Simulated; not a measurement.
# BaBiClO2: the cost of one run

Computed with an electronic-structure code (DFT PBE, scalar-relativistic, plane waves, PAW, unless a step's input says otherwise).

1 further run of the same task is left out (set aside as unsound or not needed).

## (1) The system as given

Symmetry: I4mm, No. 107, tetragonal system. Conventional cell: a = 4.080 Å, b = 4.080 Å, c = 13.779 Å, α = 90.00°, β = 90.00°, γ = 90.00°. Ba (site symmetry 4mm) has 4 O at 2.62 Å and 4 Cl at 3.32 Å as nearest neighbours. Bi (site symmetry 4mm) is surrounded by 4 O at 2.25 Å. Around Cl (site symmetry 4mm) lie 4 Ba at 3.32 Å. O (site symmetry 2mm) is surrounded by 2 Bi at 2.25 Å and 2 Ba at 2.62 Å.

Coordinates:

```xyz
5
Lattice="-2.0398 2.0398 6.8893 2.0398 -2.0398 6.8893 2.0398 2.0398 -6.8893" Properties=species:S:1:pos:R:3 pbc="T T T"
Ba    0.0000    0.0000   11.8694
Bi    0.0000    0.0000    2.3891
Cl    0.0000    0.0000    6.6157
O     0.0000    2.0398    3.3416
O     2.0398    0.0000    3.3416
```

It goes back to an entry of the Materials Project, which need not be the stable form.

It is the result of an earlier relaxation at this level (volume 22.93 Å³/atom; gap on the mesh: 1.69 eV).

## (2) The undisturbed cell

input.yaml reads:

```yaml
crystal:
  lattice:
    - [-2.0397696316, 2.0397696316, 6.8893422263]
    - [2.0397696316, -2.0397696316, 6.8893422263]
    - [2.0397696316, 2.0397696316, -6.8893422263]
  atoms:
    - { symbol: Ba, position: [0.8614338712, 0.8614338712, 0.0] }
    - { symbol: Bi, position: [0.1733889504, 0.1733889504, 0.0] }
    - { symbol: Cl, position: [0.4801370837, 0.4801370837, 0.0] }
    - { symbol: O, position: [0.7425195473, 0.2425195473, 0.5] }
    - { symbol: O, position: [0.2425195473, 0.7425195473, 0.5] }
basis:
  ecutwfc: 420
kpoints:
  mp_grid: { grid: [10, 10, 10] }
hamiltonian:
  xc: pbe
scf:
  occupations: { method: gaussian, width: 0.05 }
output:
  forces: true
  stress: true
  eigenvalues: true
  write_density: true
  write_potential: true
  elf: true
  volumetric_format: npy
```

The run is started by

```sh
$ dft run input.yaml --threads 1 --pin off --max-ram 2560MiB --backend cpu --events-out ev --progress --plain --runs-dir out
```

Q: Estimate wall time and peak memory on 1 thread of Arm Neoverse V1, shared host.

About 55 s, with a peak of 0.52 GiB.
